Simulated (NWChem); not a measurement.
# A workflow on the pair AlH2SF···CH3Br

Aim: a single-point energy (singlet CH5AlBrFS, PBE-D2/def2-SVP), then a single-point energy (singlet AlH2SF, PBE-D2/def2-SVP), then a single-point energy (singlet CH3Br, PBE-D2/def2-SVP), then a single-point energy (singlet AlH2SF, PBE-D2/def2-SVP), then a single-point energy (singlet CH3Br, PBE-D2/def2-SVP) of CH5AlBrFS and its partners. 

The results are computed with NWChem 7.3.0.

## (1) The molecule

CH5AlBrFS: 10 atoms, total charge 0, spin state singlet. The two molecules were placed rigidly side by side, at 0.85 times their contact distance; the pair isn't optimised.

Bond lengths: F1–Al2 1.645 Å, Al2–S3 2.169 Å, C6–Br7 1.933 Å, Al2–H4 1.569 Å, S3–H5 1.345 Å, C6–H8 1.086 Å, C6–H9 1.086 Å, C6–H10 1.086 Å. Angles: F1–Al2–S3 116.3°, F1–Al2–H4 119.8°, S3–Al2–H4 123.9°, Al2–S3–H5 91.6°, Br7–C6–H8 108.0°, Br7–C6–H9 108.0°, Br7–C6–H10 108.0°, H8–C6–H9 110.9°, H8–C6–H10 110.9°, H9–C6–H10 110.9°.

## (2) A single-point energy at PBE-D2/def2-SVP (run 1)

The input, geom.nw:

```
start geom
memory total 2200 mb
geometry units au noautosym nocenter noautoz
 F  -2.29314486 -2.87438682  1.67391940
 Al -0.98998972 -0.55625978  0.06254993
 S   2.88394883  0.37291855  1.02385361
 H  -2.55317117  0.84119269 -2.03504606
 H   2.95235692  2.21653536 -0.72527689
 C   0.42764502  5.63784671  4.23325108
 Br -2.92625980  4.35527070  4.89883152
 H   0.34268294  6.77856099  2.52907716
 H   1.68062793  4.03229760  3.97898843
 H   1.00425715  6.76964149  5.84501739
end
basis spherical bse
 * library def2-SVP
end
dft
 xc xpbe96 cpbe96
 mult 1
 disp vdw 2
 grid fine
 convergence energy 1e-08
 iterations 100
 mulliken
 noprint "final vectors analysis"
end
task dft
```

Launch:

```sh
nwchem geom.nw > geom.out
```

Log:

```text
[...]
          Wavefunction type:  closed shell.
          No. of atoms     :    10
          No. of electrons :    84
[...]
          Charge           :     0
          Spin multiplicity:     1
[...]
          AO basis - number of functions:   121
[...]
              XC Information
              --------------
          PerdewBurkeErnzerhof Exchange Functional  1.000
            Perdew 1991 LDA Correlation Functional  1.000 local
           PerdewBurkeErnz. Correlation Functional  1.000 non-local
[...]
 d= 0,ls=0.0,diis     1  -3354.2610411268 -3.80D+03  1.71D-02  1.00D+00     5.3
[...]
 d= 0,ls=0.0,diis    11  -3354.3686275438 -5.00D-09  2.12D-07  6.88D-10    44.9
         Total DFT energy =    -3354.368627543778
      One electron energy =    -5560.349271792768
           Coulomb energy =     1908.536391358509
    Exchange-Corr. energy =     -152.581406545116
 Nuclear repulsion energy =      450.031472179480
    Dispersion correction =       -0.005812743882
[...]
      Total Density - Mulliken Population Analysis
     ---------------------------------------------
    Atom       Charge   Shell Charges
 -----------   ------   -------------------------------------------------------
    1 F    9     9.34   1.99  1.12  0.80  3.34  2.08  0.00
    2 Al  13    12.37   2.00  1.98  0.87  0.10  5.92  0.82  0.43  0.26
    3 S   16    16.27   2.00  1.98  1.26  0.61  5.92  1.84  2.62  0.04
    4 H    1     1.14   0.71  0.42  0.01
    5 H    1     0.90   0.71  0.16  0.03
    6 C    6     6.11   1.98  0.93  0.20  2.08  0.89  0.03
    7 Br  35    35.12   2.00  2.00  1.99  1.46  0.52  6.00  5.97  2.36  2.77  8.19  1.75  0.11
    8 H    1     0.92   0.73  0.16  0.02
    9 H    1     0.91   0.72  0.17  0.03
   10 H    1     0.92   0.73  0.16  0.02
[...]
```

It took 46 s on 1 thread of Intel Xeon Platinum 8259CL at 2.50GHz (Skylake/Cascade Lake), shared host; peak memory 0.12 GiB.

## (3) AlH2SF: the energy at PBE-D2/def2-SVP (run 2)

The input, mymol.nw:

```
start mymol
title "AlFH2S"
memory stack 880 mb heap 220 mb global 1100 mb
geometry noautosym nocenter noautoz
  F    -1.213480   -1.521060    0.885800
  Al   -0.523880   -0.294360    0.033100
  S     1.526120    0.197340    0.541800
  H    -1.351080    0.445140   -1.076900
  H     1.562320    1.172940   -0.383800
end
basis spherical bse
  * library def2-SVP
end
dft
  xc xpbe96 cpbe96
  disp vdw 2
  grid fine
  convergence energy 1e-08
  maxiter 100
  mulliken
  noprint "final vectors analysis"
end
task dft energy
```

Launch:

```sh
nwchem mymol.nw > mymol.out
```

Log:

```text
[...]
          Wavefunction type:  closed shell.
          No. of atoms     :     5
          No. of electrons :    40
[...]
          Charge           :     0
          Spin multiplicity:     1
[...]
          AO basis - number of functions:    60
[...]
              XC Information
              --------------
          PerdewBurkeErnzerhof Exchange Functional  1.000
            Perdew 1991 LDA Correlation Functional  1.000 local
           PerdewBurkeErnz. Correlation Functional  1.000 non-local
[...]
 d= 0,ls=0.0,diis     1   -741.0029502294 -8.72D+02  3.12D-02  6.80D-01     1.0
[...]
 d= 0,ls=0.0,diis    11   -741.0843261333 -5.72D-10  2.24D-07  1.40D-10     7.8
         Total DFT energy =     -741.084326133307
      One electron energy =    -1288.250845597172
           Coulomb energy =      471.584255543204
    Exchange-Corr. energy =      -55.179522015166
 Nuclear repulsion energy =      130.763171485156
    Dispersion correction =       -0.001385549329
[...]
      Total Density - Mulliken Population Analysis
     ---------------------------------------------
    Atom       Charge   Shell Charges
 -----------   ------   -------------------------------------------------------
    1 F    9     9.34   1.99  1.12  0.80  3.34  2.08  0.00
    2 Al  13    12.36   2.00  1.98  0.87  0.08  5.92  0.83  0.41  0.26
    3 S   16    16.26   2.00  1.98  1.26  0.61  5.92  1.83  2.62  0.04
    4 H    1     1.14   0.71  0.42  0.01
    5 H    1     0.90   0.71  0.16  0.03
[...]
```

Run time: 8.4 s. Hardware: 1 thread of Intel Xeon Platinum 8259CL at 2.50GHz (Skylake/Cascade Lake), shared host; peak memory 0.11 GiB.

## (4) CH3Br: the energy at PBE-D2/def2-SVP (run 3)

The input, sp.nw:

```
start sp
title "CH3Br energy"
memory total 2200 mb

geometry noautosym nocenter noautoz
 C        0.226300       2.983420       2.240140
 Br      -1.548510       2.304710       2.592350
 H        0.181340       3.587060       1.338330
 H        0.889350       2.133800       2.105590
 H        0.531430       3.582340       3.093050
end

basis spherical bse
 * library def2-SVP
end

dft
 xc xpbe96 cpbe96
 disp vdw 2
 grid fine
 convergence energy 1e-08
 maxiter 100
 mulliken
 print low
end

task dft energy
```

Launch:

```sh
nwchem sp.nw > sp.out
```

Log:

```text
[...]
 d= 0,ls=0.0,diis     1  -2613.2461696842 -2.70D+03  1.20D-02  3.28D-01     1.6
[...]
 d= 0,ls=0.0,diis     8  -2613.2745305975  2.91D-09  3.60D-06  6.00D-08     8.5
         Total DFT energy =    -2613.274530597513
      One electron energy =    -3813.019863286681
           Coulomb energy =     1207.688027741903
    Exchange-Corr. energy =      -97.401221964182
 Nuclear repulsion energy =       89.459557086981
    Dispersion correction =       -0.001030175534
[...]
      Total Density - Mulliken Population Analysis
     ---------------------------------------------
    Atom       Charge   Shell Charges
 -----------   ------   -------------------------------------------------------
    1 C    6     6.10   1.98  0.92  0.20  2.08  0.89  0.03
    2 Br  35    35.15   2.00  2.00  1.99  1.46  0.52  6.00  5.97  2.36  2.80  8.19  1.75  0.11
    3 H    1     0.92   0.73  0.16  0.02
    4 H    1     0.92   0.73  0.16  0.02
    5 H    1     0.92   0.73  0.16  0.02
[...]
```

Run time: 9.3 s. Hardware: 1 thread of Intel Xeon Platinum 8259CL at 2.50GHz (Skylake/Cascade Lake), shared host; peak memory 0.11 GiB.

## (5) AlH2SF among ghost functions: the energy at PBE-D2/def2-SVP (with ghost functions) (run 4)

The input, alfh2s.nw:

```
start alfh2s
title "AlFH2S"
memory stack 880 mb heap 220 mb global 1100 mb

geometry units au noautosym nocenter noautoz
F   -2.29314486  -2.87438682   1.67391940
Al  -0.98998972  -0.55625978   0.06254993
S    2.88394883   0.37291855   1.02385361
H   -2.55317117   0.84119269  -2.03504606
H    2.95235692   2.21653536  -0.72527689
bqC      0.427645     5.637847     4.233251
bqBr    -2.926260     4.355271     4.898832
bqH      0.342683     6.778561     2.529077
bqH      1.680628     4.032298     3.978988
bqH      1.004257     6.769641     5.845017
end

basis "ao basis" spherical bse
F library def2-SVP
Al library def2-SVP
S library def2-SVP
H library def2-SVP
bqC library C def2-SVP
bqBr library Br def2-SVP
bqH library H def2-SVP
end

dft
xc xpbe96 cpbe96
mult 1
disp vdw 2
grid fine
convergence energy 1e-08
iterations 100
mulliken
print low
end

task dft energy
```

Launch:

```sh
nwchem alfh2s.nw > alfh2s.out
```

Log:

```text
[...]
 d= 0,ls=0.0,diis     1   -741.0049436140 -8.72D+02  1.57D-02  6.82D-01     4.3
[...]
 d= 0,ls=0.0,diis    10   -741.0863502811 -9.79D-09  4.68D-07  4.05D-09    37.1
         Total DFT energy =     -741.086350281116
      One electron energy =    -1288.183436385946
           Coulomb energy =      471.509035614017
    Exchange-Corr. energy =      -55.173726055120
 Nuclear repulsion energy =      130.763162095189
    Dispersion correction =       -0.001385549256
[...]
      Total Density - Mulliken Population Analysis
     ---------------------------------------------
    Atom       Charge   Shell Charges
 -----------   ------   -------------------------------------------------------
    1 F    9     9.34   1.99  1.12  0.80  3.34  2.08  0.00
    2 Al  13    12.35   2.00  1.98  0.88  0.08  5.92  0.83  0.41  0.26
    3 S   16    16.25   2.00  1.98  1.27  0.60  5.92  1.83  2.60  0.04
    4 H    1     1.14   0.71  0.42  0.01
    5 H    1     0.90   0.71  0.16  0.03
    6 X    0    -0.00   0.00 -0.00 -0.00 -0.00  0.00  0.00
    7 X    0    -0.00  -0.00  0.00 -0.00 -0.00 -0.00 -0.00 -0.00 -0.00 -0.00 -0.00 -0.00 -0.00
    8 X    0     0.00  -0.00  0.00 -0.00
    9 X    0     0.02  -0.00  0.02 -0.00
   10 X    0     0.00   0.00  0.00 -0.00
[...]
```

Wall time 38 s (1 thread of Intel Xeon Platinum 8259CL at 2.50GHz (Skylake/Cascade Lake), shared host); peak memory 0.12 GiB.

## (6) CH3Br among ghost functions: the energy at PBE-D2/def2-SVP (with ghost functions) (run 5)

The input, calc.nw:

```
echo
start calc
title "CH3Br"
memory 2200 mb

geometry units angstrom noautosym nocenter noautoz
 C      0.226300     2.983420     2.240140
 Br    -1.548510     2.304710     2.592350
 H      0.181340     3.587060     1.338330
 H      0.889350     2.133800     2.105590
 H      0.531430     3.582340     3.093050
 bqF     -1.213480    -1.521060     0.885800
 bqAl    -0.523880    -0.294360     0.033100
 bqS      1.526120     0.197340     0.541800
 bqH     -1.351080     0.445140    -1.076900
 bqH      1.562320     1.172940    -0.383800
end

basis spherical bse
 C library def2-SVP
 Br library def2-SVP
 H library def2-SVP
 bqF library F def2-SVP
 bqAl library Al def2-SVP
 bqS library S def2-SVP
 bqH library H def2-SVP
end

dft
 xc xpbe96 cpbe96
 disp vdw 2
 grid fine
 convergence energy 1e-08
 iterations 100
 mulliken
 print low
end

task dft energy
```

Launch:

```sh
nwchem calc.nw > calc.out
```

Log:

```text
[...]
 d= 0,ls=0.0,diis     1  -2613.2472631884 -2.70D+03  6.11D-03  3.31D-01     4.6
[...]
 d= 0,ls=0.0,diis     8  -2613.2758559338  4.06D-09  1.99D-06  6.93D-08    31.1
         Total DFT energy =    -2613.275855933809
      One electron energy =    -3812.909892643594
           Coulomb energy =     1207.571853725916
    Exchange-Corr. energy =      -97.396343927577
 Nuclear repulsion energy =       89.459557086981
    Dispersion correction =       -0.001030175534
[...]
      Total Density - Mulliken Population Analysis
     ---------------------------------------------
    Atom       Charge   Shell Charges
 -----------   ------   -------------------------------------------------------
    1 C    6     6.11   1.98  0.93  0.20  2.08  0.89  0.03
    2 Br  35    35.13   2.00  2.00  1.99  1.46  0.52  6.00  5.97  2.37  2.78  8.19  1.75  0.11
    3 H    1     0.91   0.73  0.16  0.02
    4 H    1     0.90   0.73  0.15  0.02
    5 H    1     0.92   0.73  0.16  0.02
    6 X    0    -0.00  -0.00  0.00 -0.00 -0.00  0.00 -0.00
    7 X    0     0.03   0.00  0.00 -0.00  0.01  0.00 -0.00  0.01  0.00
    8 X    0     0.00   0.00  0.00 -0.00  0.00  0.00 -0.00  0.00  0.00
    9 X    0    -0.00  -0.00 -0.00 -0.00
   10 X    0     0.00  -0.00  0.00 -0.00
[...]
```

It took 32 s on 1 thread of Intel Xeon Platinum 8259CL at 2.50GHz (Skylake/Cascade Lake), shared host; peak memory 0.12 GiB.

## (7) What came out

```
                                                                                                                   quantity           value
                                                                                       run 1, PBE-D2/def2-SVP: total energy  -3354.36863 Eh
                                                                                      run 1, PBE-D2/def2-SVP: dipole moment          2.94 D
                                                                                  run 1, PBE-D2/def2-SVP: dispersion energy   -15.26 kJ/mol
                                                                                                       AlH2SF: total energy   -741.08433 Eh
                                                                                                      AlH2SF: dipole moment          1.88 D
                                                                                                  AlH2SF: dispersion energy    -3.64 kJ/mol
                                                                                                        CH3Br: total energy  -2613.27453 Eh
                                                                                                   CH3Br: dispersion energy    -2.70 kJ/mol
                                                                                 AlH2SF among ghost functions: total energy   -741.08635 Eh
                                                                            AlH2SF among ghost functions: dispersion energy    -3.64 kJ/mol
                                                                                  CH3Br among ghost functions: total energy  -2613.27586 Eh
                                                                             CH3Br among ghost functions: dispersion energy    -2.70 kJ/mol
              interaction energy of the rigid parts AlH2SF and CH3Br (parts in their own basis; closest atoms 2.57 Å apart)       -0.266 eV
interaction energy of the rigid parts AlH2SF and CH3Br (parts in the whole basis, counterpoise; closest atoms 2.57 Å apart)       -0.175 eV
```

**Reading.** The interaction energy of the rigid parts AlH2SF and CH3Br (parts in their own basis; closest atoms 2.57 Å apart) is −0.27 eV (−25.7 kJ/mol): the parts attract. Without counterpoise this holds the superposition error of the basis. The interaction energy of the rigid parts AlH2SF and CH3Br (parts in the whole basis, counterpoise; closest atoms 2.57 Å apart) is −0.17 eV (−16.9 kJ/mol): the parts attract. The basis-set superposition error is 8.8 kJ/mol.
